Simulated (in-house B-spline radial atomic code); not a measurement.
# Rn⁴⁺: a fraction of an electron moved 4f → 5f, part 2 of 2

Aim: the energy of Rn⁴⁺ as a fraction of an electron is moved 4f → 5f, to see how far it bends away from a straight line.

Calculated with an in-house B-spline radial atomic code; scalar-relativistic (X2C) r2SCAN0, spin-polarised. Aim: the energy of Rn⁴⁺ as a fraction of an electron is moved 4f → 5f, to see how far it bends away from a straight line. The steps go on from the part before.

## (7) 0.625 electron moved 4f → 5f

Settings of the run:

```ini
Z = 86
electrons = 82.0
configuration = [Xe] 4f13.375 5d10 5f0.625 6s2 6p2
hamiltonian = x2c
method = r2scan0
spin_polarised = True
nucleus = fermi
rms_radius = 5.6915
mass_number = 222
atomic_mass = 222.017576017
speed_of_light = 137.035999084
```

Results of the run:

```text
{
  "status": "converged",
  "iterations": 8,
  "energy [hartree]": {"total": -23552.8377838, "kinetic": 27937.5493596, "nuclear": -59891.5924314, "coulomb": 8828.38295901, "exact_exchange": -105.104697536, "xc": -322.072973527},
  "orbitals [hartree, bohr; first row names the columns]": [
    ["name", "occ", "eps", "<r>"],
    ["1s up", 1.0, -3620.0774, 0.014145],
    ["1s down", 1.0, -3620.0734, 0.014145],
    ["2s up", 1.0, -663.27206, 0.062291],
    ["2s down", 1.0, -663.27049, 0.062291],
    ["2p up", 3.0, -566.23375, 0.057264],
    ["2p down", 3.0, -566.23011, 0.057264],
    ["3s up", 1.0, -165.52385, 0.16239],
    ["3s down", 1.0, -165.48674, 0.16237],
    ["3p up", 3.0, -137.75664, 0.16482],
    ["3p down", 3.0, -137.71621, 0.16479],
    ["3d up", 5.0, -109.50324, 0.15058],
    ["3d down", 5.0, -109.46834, 0.15055],
    ["4s up", 1.0, -41.724368, 0.35585],
    ["4s down", 1.0, -41.665806, 0.3559],
    ["4p up", 3.0, -32.488108, 0.37898],
    ["4p down", 3.0, -32.429955, 0.37906],
    ["4d up", 5.0, -21.84409, 0.39691],
    ["4d down", 5.0, -21.781857, 0.39703],
    ["5s up", 1.0, -9.6303218, 0.76631],
    ["5s down", 1.0, -9.6001079, 0.76722],
    ["5p up", 3.0, -6.8567772, 0.86017],
    ["5p down", 3.0, -6.8308546, 0.86063],
    ["4f up", 7.0, -10.467457, 0.40347],
    ["4f down", 6.375, -10.364298, 0.40403],
    ["5d up", 5.0, -3.6110354, 1.0491],
    ["5d down", 5.0, -3.5798135, 1.042],
    ["5f up", 0.625, -0.91688256, 2.0045],
    ["6s up", 1.0, -2.4747866, 1.7352],
    ["6s down", 1.0, -2.3395703, 1.7136],
    ["6p up", 2.0, -1.7693545, 2.0443]
  ],
  "sum_r [bohr^k]": {"-1": 728.3932, "1": 41.61287, "2": 43.88436},
  "energy_minus_base [hartree]": 5.78818389
}
```

It took 0.59 s on 1 thread, shared host.

## (8) 0.75 electron moved 4f → 5f

The settings differ from step 7 so:

```diff
@@ -2,3 +2,3 @@
 electrons = 82.0
-configuration = [Xe] 4f13.375 5d10 5f0.625 6s2 6p2
+configuration = [Xe] 4f13.25 5d10 5f0.75 6s2 6p2
 hamiltonian = x2c
```

Results of the run:

```text
{
  "status": "converged",
  "iterations": 8,
  "energy [hartree]": {"total": -23551.6522414, "kinetic": 27936.6017688, "nuclear": -59882.0926529, "coulomb": 8820.79707337, "exact_exchange": -105.024554147, "xc": -321.933876531},
  "orbitals [hartree, bohr; first row names the columns]": [
    ["name", "occ", "eps", "<r>"],
    ["1s up", 1.0, -3620.1902, 0.014145],
    ["1s down", 1.0, -3620.1861, 0.014145],
    ["2s up", 1.0, -663.39297, 0.062292],
    ["2s down", 1.0, -663.39122, 0.062291],
    ["2p up", 3.0, -566.35383, 0.057265],
    ["2p down", 3.0, -566.34999, 0.057264],
    ["3s up", 1.0, -165.65746, 0.16239],
    ["3s down", 1.0, -165.6131, 0.16236],
    ["3p up", 3.0, -137.89015, 0.16482],
    ["3p down", 3.0, -137.84197, 0.16479],
    ["3d up", 5.0, -109.63592, 0.15058],
    ["3d down", 5.0, -109.59423, 0.15054],
    ["4s up", 1.0, -41.839279, 0.35573],
    ["4s down", 1.0, -41.769715, 0.35579],
    ["4p up", 3.0, -32.598409, 0.3788],
    ["4p down", 3.0, -32.529438, 0.37889],
    ["4d up", 5.0, -21.95115, 0.3966],
    ["4d down", 5.0, -21.877096, 0.39676],
    ["5s up", 1.0, -9.6841871, 0.76514],
    ["5s down", 1.0, -9.6502445, 0.7661],
    ["5p up", 3.0, -6.9027066, 0.85845],
    ["5p down", 3.0, -6.8733414, 0.85893],
    ["4f up", 7.0, -10.575863, 0.40275],
    ["4f down", 6.25, -10.452526, 0.40344],
    ["5d up", 5.0, -3.6460298, 1.0455],
    ["5d down", 5.0, -3.6109876, 1.0384],
    ["5f up", 0.75, -0.93132925, 1.9792],
    ["6s up", 1.0, -2.4892544, 1.7297],
    ["6s down", 1.0, -2.3501886, 1.7091],
    ["6p up", 2.0, -1.7798037, 2.0371]
  ],
  "sum_r [bohr^k]": {"-1": 728.2832, "1": 41.70769, "2": 44.13987},
  "energy_minus_base [hartree]": 6.97372632
}
```

Wall time 0.55 s (1 thread, shared host).

## (9) 0.875 electron moved 4f → 5f

The settings differ from step 8 so:

```diff
@@ -2,3 +2,3 @@
 electrons = 82.0
-configuration = [Xe] 4f13.25 5d10 5f0.75 6s2 6p2
+configuration = [Xe] 4f13.125 5d10 5f0.875 6s2 6p2
 hamiltonian = x2c
```

Results of the run:

```text
{
  "status": "converged",
  "iterations": 8,
  "energy [hartree]": {"total": -23550.4575041, "kinetic": 27935.644786, "nuclear": -59872.63, "coulomb": 8813.27007921, "exact_exchange": -104.946120151, "xc": -321.796249141},
  "orbitals [hartree, bohr; first row names the columns]": [
    ["name", "occ", "eps", "<r>"],
    ["1s up", 1.0, -3620.3026, 0.014145],
    ["1s down", 1.0, -3620.2985, 0.014145],
    ["2s up", 1.0, -663.51346, 0.062292],
    ["2s down", 1.0, -663.51151, 0.062292],
    ["2p up", 3.0, -566.47349, 0.057265],
    ["2p down", 3.0, -566.46943, 0.057265],
    ["3s up", 1.0, -165.79062, 0.16239],
    ["3s down", 1.0, -165.73896, 0.16236],
    ["3p up", 3.0, -138.02322, 0.16482],
    ["3p down", 3.0, -137.96722, 0.16479],
    ["3d up", 5.0, -109.76816, 0.15059],
    ["3d down", 5.0, -109.71962, 0.15054],
    ["4s up", 1.0, -41.953548, 0.35561],
    ["4s down", 1.0, -41.872928, 0.35568],
    ["4p up", 3.0, -32.70805, 0.37861],
    ["4p down", 3.0, -32.628211, 0.37873],
    ["4d up", 5.0, -22.057554, 0.39629],
    ["4d down", 5.0, -21.971626, 0.39649],
    ["5s up", 1.0, -9.7372981, 0.76399],
    ["5s down", 1.0, -9.6995575, 0.76499],
    ["5p up", 3.0, -6.9479335, 0.85675],
    ["5p down", 3.0, -6.9150337, 0.85725],
    ["4f up", 7.0, -10.683703, 0.40204],
    ["4f down", 6.125, -10.540079, 0.40284],
    ["5d up", 5.0, -3.6804532, 1.0419],
    ["5d down", 5.0, -3.6414771, 1.0348],
    ["5f up", 0.875, -0.94554493, 1.9545],
    ["6s up", 1.0, -2.5032738, 1.7244],
    ["6s down", 1.0, -2.3603211, 1.7047],
    ["6p up", 2.0, -1.7898691, 2.0301]
  ],
  "sum_r [bohr^k]": {"-1": 728.1735, "1": 41.79846, "2": 44.3751},
  "energy_minus_base [hartree]": 8.16846368
}
```

Wall time 0.43 s (1 thread, shared host).

## (10) 1 electron moved 4f → 5f

The settings differ from step 9 so:

```diff
@@ -2,3 +2,3 @@
 electrons = 82.0
-configuration = [Xe] 4f13.125 5d10 5f0.875 6s2 6p2
+configuration = [Xe] 4f13 5d10 5f1 6s2 6p2
 hamiltonian = x2c
```

Results of the run:

```text
{
  "status": "converged",
  "iterations": 8,
  "energy [hartree]": {"total": -23549.2536281, "kinetic": 27934.6784655, "nuclear": -59863.2026439, "coulomb": 8805.80003434, "exact_exchange": -104.869414435, "xc": -321.660069548},
  "orbitals [hartree, bohr; first row names the columns]": [
    ["name", "occ", "eps", "<r>"],
    ["1s up", 1.0, -3620.4145, 0.014145],
    ["1s down", 1.0, -3620.4104, 0.014145],
    ["2s up", 1.0, -663.63353, 0.062292],
    ["2s down", 1.0, -663.63139, 0.062292],
    ["2p up", 3.0, -566.59273, 0.057266],
    ["2p down", 3.0, -566.58846, 0.057265],
    ["3s up", 1.0, -165.92337, 0.16239],
    ["3s down", 1.0, -165.86434, 0.16236],
    ["3p up", 3.0, -138.15587, 0.16482],
    ["3p down", 3.0, -138.09198, 0.16478],
    ["3d up", 5.0, -109.89998, 0.15059],
    ["3d down", 5.0, -109.84454, 0.15053],
    ["4s up", 1.0, -42.067198, 0.35548],
    ["4s down", 1.0, -41.975467, 0.35557],
    ["4p up", 3.0, -32.817053, 0.37843],
    ["4p down", 3.0, -32.726296, 0.37856],
    ["4d up", 5.0, -22.163326, 0.39599],
    ["4d down", 5.0, -22.06547, 0.39621],
    ["5s up", 1.0, -9.7896812, 0.76284],
    ["5s down", 1.0, -9.748073, 0.76389],
    ["5p up", 3.0, -6.9924845, 0.85507],
    ["5p down", 3.0, -6.9559584, 0.85558],
    ["4f up", 7.0, -10.791001, 0.40133],
    ["4f down", 6.0, -10.626978, 0.40225],
    ["5d up", 5.0, -3.7143294, 1.0384],
    ["5d down", 5.0, -3.6713074, 1.0314],
    ["5f up", 1.0, -0.95956211, 1.9306],
    ["6s up", 1.0, -2.5168664, 1.7192],
    ["6s down", 1.0, -2.3699932, 1.7004],
    ["6p up", 2.0, -1.7995724, 2.0233]
  ],
  "sum_r [bohr^k]": {"-1": 728.0643, "1": 41.88545, "2": 44.59174},
  "energy_minus_base [hartree]": 9.37233969
}
```

It took 0.42 s on 1 thread, shared host.

## (11) Energy against the fraction

What follows sums up all 2 parts.

| fraction | energy change (eV) | less the straight line (eV) | level 4f down (eV) | level 5f up (eV) | sum of <r²> (bohr²) |
| --- | --- | --- | --- | --- | --- |
| 0 | 0.0000 | 0.0000 | -269.74 | empty | 42.243 |
| 0.125 | 30.9925 | -0.8868 | -272.23 | -23.277 | 42.623 |
| 0.25 | 62.2391 | -1.5195 | -274.71 | -23.717 | 42.977 |
| 0.375 | 93.7404 | -1.8975 | -277.17 | -24.139 | 43.305 |
| 0.5 | 125.4959 | -2.0212 | -279.61 | -24.549 | 43.607 |
| 0.625 | 157.5045 | -1.8920 | -282.03 | -24.950 | 43.884 |
| 0.75 | 189.7648 | -1.5110 | -284.43 | -25.343 | 44.140 |
| 0.875 | 222.2752 | -0.8798 | -286.81 | -25.730 | 44.375 |
| 1 | 255.0344 | 0.0000 | -289.17 | -26.111 | 44.592 |

What this shows: From fraction 0 to 1 the energy changes by 255.034 eV. It sags under the straight line by up to 2.02 eV (at 0.5). Slater's transition state, the slope from the orbital energies at fraction 0.5 (Janak's theorem), gives 255.058 eV for the whole step. Here exact exchange is taken at spherical fractional occupations, which leaves self-interaction in open p, d and f shells; that spoils the energies somewhat, at whole numbers too.
